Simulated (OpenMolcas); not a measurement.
# A workflow on SnH2O2 (SMILES [OH][Sn][OH])

We compute a series of 15 runs (HF/ANO-RCC-MB, CASSCF(4,3)/ANO-RCC-VDZP, CASPT2(4,3)/ANO-RCC-VDZP, MC-PDFT[tLSDA](4,3)/ANO-RCC-VDZP, CASPT2[IPEA 0](3,3)/ANO-RCC-VDZP, MC-PDFT[tPBE](4,3)/ANO-RCC-VDZP, SC-NEVPT2(4,3)/ANO-RCC-VDZP, CASPT2[IPEA 0](4,3)/ANO-RCC-VDZP, and more) of H2O2Sn. 

The results are computed with OpenMolcas 26.06.

**1. The molecule**

SnH2O2 has 5 atoms, charge 0, and is taken as a singlet. As SMILES, `[OH][Sn][OH]`. The shape is that of a PBE0-D4/def2-TZVP optimisation. This is one conformer, not always the lowest.

Bond lengths: O1–Sn2 1.987 Å, Sn2–O3 1.966 Å, O1–H4 0.960 Å, O3–H5 0.964 Å. Angles: O1–Sn2–O3 91.9°, Sn2–O1–H4 116.9°, Sn2–O3–H5 111.9°.

**2. A single-point energy at HF/ANO-RCC-MB (DKH2) (run 1)**

File step1.input:

```
* H2O2Sn Hartree-Fock

&GATEWAY
  BASISSET
  O.ANO-RCC-MB....
  O1 -0.984300 0.177800 -0.613800 angstrom
  O3 1.561800 0.002900 0.636100 angstrom
  End of Basis
  BASISSET
  Sn.ANO-RCC-MB....
  Sn2 -0.153700 -0.943900 0.800900 angstrom
  End of Basis
  BASISSET
  H.ANO-RCC-MB....
  H4 -1.901200 -0.005600 -0.831400 angstrom
  H5 1.527200 0.695100 -0.033300 angstrom
  End of Basis

&SEWARD
  RELATIVISTIC=R02E00

&SCF
  PRORBITALS=1 1
```

Started as:

```
$ export MOLCAS_MEM=1860
$ pymolcas step1.input > step1.log
```

What it wrote:

```text
--- Start Module: gateway ---
[...]
--- Stop Module: gateway /rc=_RC_ALL_IS_WELL_ ---
--- Start Module: seward ---
[...]
      Basis functions           39
--- Stop Module: seward /rc=_RC_ALL_IS_WELL_ ---
[...]
--- Start Module: scf ---
[...]
       Convergence after  11 Iterations
[...]
::    Total SCF energy                              -6323.3383009323
[...]
      Total spin, S                                     0.0000000000
[...]
      Total electronic charge=   68.000000
      Total            charge=   -0.000000
[...]
      Dipole Moment (debye):
      Origin of the operator (angstrom)=   -0.0622   -0.7121    0.6206
                   X= -2.1561E+00               Y= -1.2097E+00               Z=  2.2508E-01           Total=  2.4825E+00
      Quadrupole Moment (debye*angstrom):
[...]
--- Stop Module: scf /rc=_RC_ALL_IS_WELL_ ---
[...]
```

Wall time 8.1 s (1 thread of Intel Xeon Platinum 8259CL at 2.50GHz (Skylake/Cascade Lake), shared host); peak memory 0.41 GiB.

**3. The vertical excitations at CASSCF(4,3)/ANO-RCC-VDZP (DKH2, RICD fitting, 2 states averaged) (run 2)**

File step2.inp:

```
&GATEWAY
 BasisSet
 O.ANO-RCC-MB....
 O1 -0.984300 0.177800 -0.613800 angstrom
 O3 1.561800 0.002900 0.636100 angstrom
 End of Basis
 BasisSet
 Sn.ANO-RCC-MB....
 Sn2 -0.153700 -0.943900 0.800900 angstrom
 End of Basis
 BasisSet
 H.ANO-RCC-MB....
 H4 -1.901200 -0.005600 -0.831400 angstrom
 H5 1.527200 0.695100 -0.033300 angstrom
 End of Basis

&SEWARD
 Relativistic
 R02E00

&RASSCF
 FileOrb
 $CurrDir/step1.ScfOrb
 Alter
 1
 1 31 34
 Spin
 1
 Nactel
 4 0 0
 Inactive
 32
 Ras2
 3
 CIRoot
 2 2 1
 OrbListing
 Nothing
>>> COPY $Project.RunFile RUNFIL1
>>> COPY $Project.RasOrb INPORB

&GATEWAY
 BasisSet
 O.ANO-RCC-VDZP....
 O1 -0.984300 0.177800 -0.613800 angstrom
 O3 1.561800 0.002900 0.636100 angstrom
 End of Basis
 BasisSet
 Sn.ANO-RCC-VDZP....
 Sn2 -0.153700 -0.943900 0.800900 angstrom
 End of Basis
 BasisSet
 H.ANO-RCC-VDZP....
 H4 -1.901200 -0.005600 -0.831400 angstrom
 H5 1.527200 0.695100 -0.033300 angstrom
 End of Basis
 RICD

&SEWARD
 Relativistic
 R02E00
>>> COPY $Project.RunFile RUNFIL2

&EXPBAS

&RASSCF
 FileOrb
 $Project.ExpOrb
 Spin
 1
 Nactel
 4 0 0
 Inactive
 32
 Ras2
 3
 CIRoot
 2 2 1
 OrbListing
 Nothing
 OrbAppear
 Compact
```

Started as:

```
$ export MOLCAS_MEM=1860
$ pymolcas step2.inp > step2.log
```

What it wrote:

```text
--- Start Module: gateway ---
[...]
--- Stop Module: gateway /rc=_RC_ALL_IS_WELL_ ---
[...]
      Basis functions           39
[...]
      Number of active orbitals                  3
[...]
      Spin quantum number                      0.0
[...]
      Active orbitals                            3
[...]
      Number of CSFs                             6
[...]
      Number of root(s) required                 2
[...]
      Convergence after 92 iterations
[...]
      printout of CI-coefficients larger than  0.05 for root  1
      energy=   -6323.331538
      conf/sym  111     Coeff  Weight
             1  220   0.98615 0.97249
             2  2ud   0.13702 0.01877
             3  202  -0.09106 0.00829
[...]
      Natural orbitals and occupation numbers for root  1
      sym 1:   1.999106   1.980119   0.020775
      Natural orbitals and occupation numbers for root  2
      sym 1:   0.999964   2.000000   1.000036
      ************************************************************************************************************************
      *                                                    Final results                                                     *
[...]
::    RASSCF root number  1 Total energy:  -6323.33153808
::    RASSCF root number  2 Total energy:  -6323.19778369
[...]
      Basis functions           81
[...]
--- Start Module: expbas ---
[...]
--- Stop Module: expbas /rc=_RC_ALL_IS_WELL_ ---
--- Start Module: rasscf ---
[...]
      Convergence after 33 iterations
[...]
      Natural orbitals and occupation numbers for root  1
      sym 1:   1.975242   1.999803   0.024955
      Natural orbitals and occupation numbers for root  2
      sym 1:   1.028398   1.997431   0.974170
      ************************************************************************************************************************
      *                                                    Final results                                                     *
[...]
::    RASSCF root number  1 Total energy:  -6323.55667956
::    RASSCF root number  2 Total energy:  -6323.36915861
[...]
      Total electronic charge=   68.000000
      Total            charge=   -0.000000
[...]
      Dipole Moment (debye):
      Origin of the operator (angstrom)=   -0.0622   -0.7121    0.6206
                   X= -2.9111E+00               Y= -1.3431E+00               Z=  1.6650E-01           Total=  3.2103E+00
      Quadrupole Moment (debye*angstrom):
[...]
--- Stop Module: rasscf /rc=_RC_ALL_IS_WELL_ ---
[...]
```

It took 40 s on 1 thread of Intel Xeon Platinum 8259CL at 2.50GHz (Skylake/Cascade Lake), shared host; peak memory 0.41 GiB.

Run 3 isn't shown in full; the table further down has it.

**4. The vertical excitations at MC-PDFT[tLSDA](4,3)/ANO-RCC-VDZP (DKH2, RICD fitting, 2 states averaged) (run 4)**

File step4.input:

```
>>> EXPORT MOLCAS_PRINT=2

&GATEWAY
  BasisSet
  O.ANO-RCC-VDZP....
  O1 -0.984300 0.177800 -0.613800 angstrom
  O3 1.561800 0.002900 0.636100 angstrom
  End of Basis
  BasisSet
  Sn.ANO-RCC-VDZP....
  Sn2 -0.153700 -0.943900 0.800900 angstrom
  End of Basis
  BasisSet
  H.ANO-RCC-VDZP....
  H4 -1.901200 -0.005600 -0.831400 angstrom
  H5 1.527200 0.695100 -0.033300 angstrom
  End of Basis
  RICD

&SEWARD
  Relativistic=R02E00

&RASSCF
  FileOrb=$CurrDir/step2.RasOrb
  Spin=1
  Nactel=4 0 0
  Inactive=32
  Ras2=3
  CIRoot=2 2 1
  OrbListing=Nothing
  OrbAppear=Compact

&MCPDFT
  KSDFT=T:LSDA
```

Started as:

```
$ export MOLCAS_MEM=1860
$ pymolcas step4.input > step4.log
```

What it wrote:

```text
--- Start Module: gateway ---
[...]
--- Stop Module: gateway /rc=_RC_ALL_IS_WELL_ ---
[...]
      Basis functions           81
[...]
--- Start Module: rasscf ---
[...]
      Number of active orbitals                  3
[...]
      Spin quantum number                      0.0
[...]
      Active orbitals                            3
[...]
      Number of CSFs                             6
[...]
      Number of root(s) required                 2
[...]
      Convergence after  4 iterations
[...]
      printout of CI-coefficients larger than  0.05 for root  1
      energy=   -6323.556680
      conf/sym  111     Coeff  Weight
             1  220   0.99349 0.98702
             5  ud2   0.06614 0.00438
             6  022  -0.07965 0.00634
[...]
      Natural orbitals and occupation numbers for root  1
      sym 1:   1.975243   1.999803   0.024954
      Natural orbitals and occupation numbers for root  2
      sym 1:   1.028407   1.997432   0.974161
      ************************************************************************************************************************
      *                                                    Final results                                                     *
[...]
::    RASSCF root number  1 Total energy:  -6323.55667956
::    RASSCF root number  2 Total energy:  -6323.36915860
[...]
      Total electronic charge=   68.000000
      Total            charge=   -0.000000
[...]
      Dipole Moment (debye):
      Origin of the operator (angstrom)=   -0.0622   -0.7121    0.6206
                   X= -2.9111E+00               Y= -1.3431E+00               Z=  1.6647E-01           Total=  3.2104E+00
      Quadrupole Moment (debye*angstrom):
[...]
--- Stop Module: rasscf /rc=_RC_ALL_IS_WELL_ ---
[...]
--- Start Module: mcpdft ---
[...]
 ###    WARNING: Deprecation warning: KSDF should be replaced                ###
 ###    with FUNC keyword                                                    ###
 ###############################################################################
[...]
::    MCPDFT root number  1 Total energy:  -6321.38325609
::    MCPDFT root number  2 Total energy:  -6321.24923379
--- Stop Module: mcpdft /rc=_RC_ALL_IS_WELL_ ---
[...]
```

It took 22 s on 1 thread of Intel Xeon Platinum 8259CL at 2.50GHz (Skylake/Cascade Lake), shared host; peak memory 0.37 GiB.

Runs 5 to 14 aren't shown in full; the table further down has their settings and results.

**5. The vertical excitations at CASPT2(4,3)/ANO-RCC-VDZP (DKH2, RICD fitting, ipea shift 0.25 Eh, pt2 variant MS, 2 states averaged, sigma2 shift 0.3) (run 15)**

File step15.input:

```
* H2O2Sn CASPT2

&GATEWAY
  BasisSet
  O.ANO-RCC-VDZP....
  O1 -0.984300 0.177800 -0.613800 angstrom
  O3 1.561800 0.002900 0.636100 angstrom
  End of Basis
  BasisSet
  Sn.ANO-RCC-VDZP....
  Sn2 -0.153700 -0.943900 0.800900 angstrom
  End of Basis
  BasisSet
  H.ANO-RCC-VDZP....
  H4 -1.901200 -0.005600 -0.831400 angstrom
  H5 1.527200 0.695100 -0.033300 angstrom
  End of Basis
  RICD

&SEWARD
  Relativistic=R02E00

&RASSCF
  FileOrb=$CurrDir/step2.RasOrb
  Spin=1
  Nactel=4 0 0
  Inactive=32
  Ras2=3
  CIRoot=2 2 1
  OrbListing=Nothing
  OrbAppear=Compact

&CASPT2
  Multistate=all
  Sig2=0.3
  Properties
```

Started as:

```
$ export MOLCAS_MEM=1860
$ pymolcas step15.input > step15.log
```

What it wrote:

```text
--- Start Module: gateway ---
[...]
--- Stop Module: gateway /rc=_RC_ALL_IS_WELL_ ---
[...]
      Basis functions           81
[...]
--- Start Module: rasscf ---
[...]
      Number of active orbitals                  3
[...]
      Spin quantum number                      0.0
[...]
      Active orbitals                            3
[...]
      Number of CSFs                             6
[...]
      Number of root(s) required                 2
[...]
      Convergence after  4 iterations
[...]
      printout of CI-coefficients larger than  0.05 for root  1
      energy=   -6323.556680
      conf/sym  111     Coeff  Weight
             1  220   0.99349 0.98702
             5  ud2   0.06614 0.00438
             6  022  -0.07965 0.00634
[...]
      Natural orbitals and occupation numbers for root  1
      sym 1:   1.975243   1.999803   0.024954
      Natural orbitals and occupation numbers for root  2
      sym 1:   1.028407   1.997432   0.974161
      ************************************************************************************************************************
      *                                                    Final results                                                     *
[...]
::    RASSCF root number  1 Total energy:  -6323.55667956
::    RASSCF root number  2 Total energy:  -6323.36915860
[...]
--- Stop Module: rasscf /rc=_RC_ALL_IS_WELL_ ---
[...]
--- Start Module: caspt2 ---
[...]
      Total electronic charge=   68.000000
      Total            charge=   -0.000000
[...]
      Dipole Moment (debye):
      Origin of the operator (angstrom)=   -0.0622   -0.7121    0.6206
                   X= -2.7786E+00               Y= -1.1557E+00               Z=  2.2214E-02           Total=  3.0094E+00
      Quadrupole Moment (debye*angstrom):
[...]
::    CASPT2 Root  1     Total energy:  -6324.35997034
::    CASPT2 Root  2     Total energy:  -6324.19709102
[...]
::    MS-CASPT2 Root  1     Total energy:  -6324.35997465
::    MS-CASPT2 Root  2     Total energy:  -6324.19708671
[...]
--- Stop Module: caspt2 /rc=_RC_ALL_IS_WELL_ ---
[...]
```

Wall time 24 s (1 thread of Intel Xeon Platinum 8259CL at 2.50GHz (Skylake/Cascade Lake), shared host); peak memory 0.37 GiB.

**6. All runs side by side**

| run | level | swaps | integral approximation | partner | energy (Eh) | dipole moment (D) of the reference | wall time |
| --- | --- | --- | --- | --- | --- | --- | --- |
| 1 | HF/ANO-RCC-MB (DKH2) | – | none | base | -6323.338301 | 2.48 | 8.1 s |
| 2 | CASSCF(4,3)/ANO-RCC-VDZP (DKH2, RICD fitting, 2 states averaged) | 1 | RICD | base | -6323.556680 | 2.96 | 40 s |
| 3 | CASPT2(4,3)/ANO-RCC-VDZP (DKH2, RICD fitting, PCM heptane, ipea shift 0.25 Eh, pt2 variant XDW, 2 states averaged, weight exponent 50) | 0 | RICD | base | -6324.365855 | 3.19 | 38 s |
| 4 | MC-PDFT[tLSDA](4,3)/ANO-RCC-VDZP (DKH2, RICD fitting, 2 states averaged) | 0 | RICD | base | -6321.383256 | 2.96 | 22 s |
| 5 | CASSCF(4,3)/ANO-RCC-VDZP (DKH2, RICD fitting, 2 states averaged) | 0 | RICD | base | -6323.556680 | 2.96 | 21 s |
| 6 | CASPT2[IPEA 0](3,3)/ANO-RCC-VDZP (DKH2, RICD fitting, ipea shift 0 Eh, pt2 variant SS) | 0 | RICD | cation | -6323.882043 | – | 45 s |
| 7 | MC-PDFT[tPBE](4,3)/ANO-RCC-VDZP (DKH2, RICD fitting) | 0 | RICD | base | -6326.501574 | 3.32 | 48 s |
| 8 | CASPT2(4,3)/ANO-RCC-VDZP (DKH2, RICD fitting, ipea shift 0.25 Eh, pt2 variant SS, real shift 0.3 Eh, 2 states averaged) | 0 | RICD | base | -6324.354656 | – | 29 s |
| 9 | CASPT2(4,3)/ANO-RCC-VDZP (DKH2, RICD fitting, ipea shift 0.25 Eh, pt2 variant SS, real shift 0.3 Eh, 2 states averaged) | 0 | RICD | base | -6324.354656 | – | 29 s |
| 10 | CASSCF(4,3)/ANO-RCC-VDZP (DKH2, RICD fitting, root 2, 2 states averaged) | 0 | RICD | base | -6323.369159 | – | 35 s |
| 11 | SC-NEVPT2(4,3)/ANO-RCC-VDZP (DKH2, RICD fitting, pt2 variant QD-SC-NEVPT2, 2 states averaged) | 0 | RICD | base | -6324.359932 | 2.96 | 23 s |
| 12 | CASPT2[IPEA 0](4,3)/ANO-RCC-VDZP (DKH2, RICD fitting, ipea shift 0 Eh, pt2 variant MS, 2 states averaged) | 0 | RICD | base | -6324.361014 | 2.96 | 24 s |
| 13 | MC-PDFT[ftBLYP](4,3)/ANO-RCC-VDZP (DKH2, RICD fitting, 2 states averaged) | 0 | RICD | base | -6327.889032 | – | 27 s |
| 14 | CASPT2(4,3)/ANO-RCC-VDZP (DKH2, RICD fitting, ipea shift 0.25 Eh, pt2 variant MS, real shift 0.1 Eh, 3 states averaged) | 0 | RICD | base | -6324.357849 | 3.37 | 36 s |
| 15 | CASPT2(4,3)/ANO-RCC-VDZP (DKH2, RICD fitting, ipea shift 0.25 Eh, pt2 variant MS, 2 states averaged, sigma2 shift 0.3) | 0 | RICD | base | -6324.359975 | 2.96 | 24 s |

**7. Results**

```
                                                                           quantity           value
                  run 15, CASPT2(4,3)/ANO-RCC-VDZP: energy of the lowest of 2 roots  -6324.35997 Eh
                   run 15, CASPT2(4,3)/ANO-RCC-VDZP: dipole moment (CASSCF density)          2.96 D
run 15, CASPT2(4,3)/ANO-RCC-VDZP: lowest excitation energy within this active space         4.43 eV
```

**Reading.** In run 1 the basis is minimal, so the values are rough. All runs together took 7.5 min, the longest 48 s.
